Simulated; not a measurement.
**C2H3F2 (SMILES [CH2]C(F)F) at UCCSD/def2-SVPD**

What is the electronic atomisation energy of C2H3F2 at UCCSD/def2-SVPD? 

Program for the calculation: unnamed code.

24 further runs of the same task are left out: 24 set aside as unsound or not needed.

**1. The system as given**

C2H3F2 has 7 atoms, charge 0, and is taken as a doublet. As SMILES, `[CH2]C(F)F`. The coordinates come from a PBE0-D4/def2-TZVP relaxation. This is one conformer, not always the lowest.

Bond lengths: C1–C2 1.473 Å, C2–F3 1.362 Å, C2–F4 1.361 Å, C1–H5 1.081 Å, C1–H6 1.081 Å, C2–H7 1.100 Å. Angles: C1–C2–F3 110.7°, C1–C2–F4 110.7°, F3–C2–F4 107.7°, C1–C2–H7 113.7°, F3–C2–H7 106.8°, F4–C2–H7 106.9°, C2–C1–H5 119.5°, C2–C1–H6 119.4°, H5–C1–H6 120.7°.

**2. A single-point energy at UCCSD/def2-SVPD**

molecule.yaml reads:

```yaml
crystal:
  periodic: [false, false, false]
  atoms:
    - symbol: C
      position_ang: [-0.468000, 0.743100, -0.025100]
    - symbol: C
      position_ang: [0.348800, -0.483100, -0.009500]
    - symbol: F
      position_ang: [0.499900, -0.944400, 1.262800]
    - symbol: F
      position_ang: [-0.245800, -1.466400, -0.738900]
    - symbol: H
      position_ang: [-1.057400, 0.978000, -0.899700]
    - symbol: H
      position_ang: [-0.376000, 1.451700, 0.785400]
    - symbol: H
      position_ang: [1.359700, -0.346900, -0.420900]
basis:
  gaussian: {orbitals: def2-SVPD}
scf: {omitted_lower_state_checks: [cluster_reference, increment]}
magnetization: {spin_polarized: true, initial_magnetization: 1}
correlation: {method: ccsd, frozen_orbitals: {C: 1, F: 1, H: 0}}
accuracy: high
```

Run with:

```console
dft run molecule.yaml --threads 1 --pin off --max-ram 3480MiB --events-out events.jsonl --progress --plain --runs-dir runs
```

Output, cut to the lines that bear on the results:

```text
Warning: RAYON_NUM_THREADS=1 ignored (pool sized by the plan → 1); use --threads N
Functional definition: HF
  name "HF"
[...]
2242 factors; integrals over basis functions are off by at most 3.4e-9 eV
[...]
mean field -7513.32148229 eV, -276.1094717620 hartree, gradient 2.1e-8 eV, S^2 0.761739; 0 other end points of the search recorded, 0 dependent functions left out
4 core orbitals not correlated: weight in the atoms' cores, before any rotation towards them, 1.000 or more for the frozen orbitals, at most 0.000 for the correlated occupied ones
reference -7513.32148229 eV, -276.1094717620 hartree; 13, 12 occupied and 93, 94 virtual orbitals, 2242 factors
second order -17.53766414 eV of doubles, -0.00000000 eV of singles
cycle   1  -17.81929729 eV  change   -2.8e-1 eV  update   9.7e-2
[...]
cycle  22  -18.35252574 eV  change   5.2e-10 eV  update   2.4e-9
Total energy: -7531.67400803 eV, -276.7839146432 hartree
Checks for a lower state left out: cluster_reference, increment
```

Wall time 2.1 min (1 thread of Arm Neoverse V2, shared host); peak memory 2.2 GiB.

**3. The C atom**

in.yaml reads:

```yaml
crystal:
  periodic: [false, false, false]
  atoms:
    - {symbol: C, position_ang: [0.000000, 0.000000, 0.000000]}
basis:
  gaussian: {orbitals: def2-SVPD}
magnetization: {spin_polarized: true, initial_magnetization: 2}
correlation: {method: ccsd, frozen_orbitals: {C: 1}}
accuracy: high
scf: {omitted_lower_state_checks: [cluster_reference, increment]}
```

Run the same way, it converges to -37.72066 Eh (log not shown).

**4. The F atom, same level**

molecule.yaml reads:

```yaml
crystal:
  periodic: [false, false, false]
  atoms:
    - {symbol: F, position_ang: [0.000000, 0.000000, 0.000000]}
basis:
  gaussian: {orbitals: def2-SVPD}
scf: {omitted_lower_state_checks: [cluster_reference, increment]}
magnetization: {spin_polarized: true, initial_magnetization: 1}
accuracy: high
correlation: {method: ccsd, frozen_orbitals: {F: 1}}
```

Run the same way, it converges to -99.44764 Eh (log not shown).

**5. The H atom: the energy at UHF/def2-SVPD**

in.yaml reads:

```yaml
crystal:
  periodic: [false, false, false]
  atoms:
    - {symbol: H, position_ang: [0.000000, 0.000000, 0.000000]}
basis:
  gaussian: {orbitals: def2-SVPD}
hamiltonian: {xc: hf}
magnetization: {spin_polarized: true, initial_magnetization: 1}
accuracy: high
```

Run with:

```console
dft run in.yaml --threads 1 --pin off --max-ram 3480MiB --events-out events.jsonl --progress --plain --runs-dir runs
```

Output:

```text
Warning: RAYON_NUM_THREADS=1 ignored (pool sized by the plan → 1); use --threads N
[... 2 set-up lines as earlier in the session ...]
  exchange = exact_x
  correlation = 0
33 factors; integrals over basis functions are off by at most 2.1e-9 eV
mean field evaluation 1: about -13.5522 eV, gradient 1.6e0 eV
mean field evaluation 2: about -13.5522 eV, gradient 1.6e0 eV
mean field evaluation 4: about -13.5861 eV, gradient 1.4e-4 eV
mean field evaluation 8: about -13.5861 eV, gradient 7.9e-9 eV
mean field -13.58605754 eV, -0.4992784057 hartree, gradient 7.9e-9 eV, S^2 0.750000; 0 other end points of the search recorded, 0 dependent functions left out
reference -13.58605754 eV, -0.4992784057 hartree; 1, 0 occupied and 7, 8 virtual orbitals, 33 factors
Total energy: -13.58605754 eV, -0.4992784057 hartree
```

Run time: 0.04 s. Hardware: 1 thread of Arm Neoverse V2, shared host.

**6. What came out**

Level: UCCSD/def2-SVPD, 4 core orbitals frozen.

| quantity | value |
| --- | --- |
| molecule: total energy | -276.78391 Eh |
| molecule: correlation energy (4 core orbitals frozen) | -674.4 mEh |
| molecule: ⟨S²⟩ of the reference determinant | 0.762 |
| molecule: T1 diagnostic | 0.013 |
| C atom: total energy | -37.72066 Eh |
| C atom: correlation energy (1 core orbital frozen) | -74.4 mEh |
| C atom: ⟨S²⟩ of the reference determinant | 2.010 |
| C atom: T1 diagnostic | 0.008 |
| F atom: total energy | -99.44764 Eh |
| F atom: correlation energy (1 core orbital frozen) | -158.0 mEh |
| F atom: ⟨S²⟩ of the reference determinant | 0.754 |
| F atom: T1 diagnostic | 0.010 |
| H atom: total energy | -0.49928 Eh |
| H atom: ⟨S²⟩ | 0.750 |
| electronic atomisation energy | 25.837 eV |

In words: Taking the molecule apart into free atoms costs 25.84 eV (596 kcal/mol), before zero-point energy and without spin-orbit coupling.
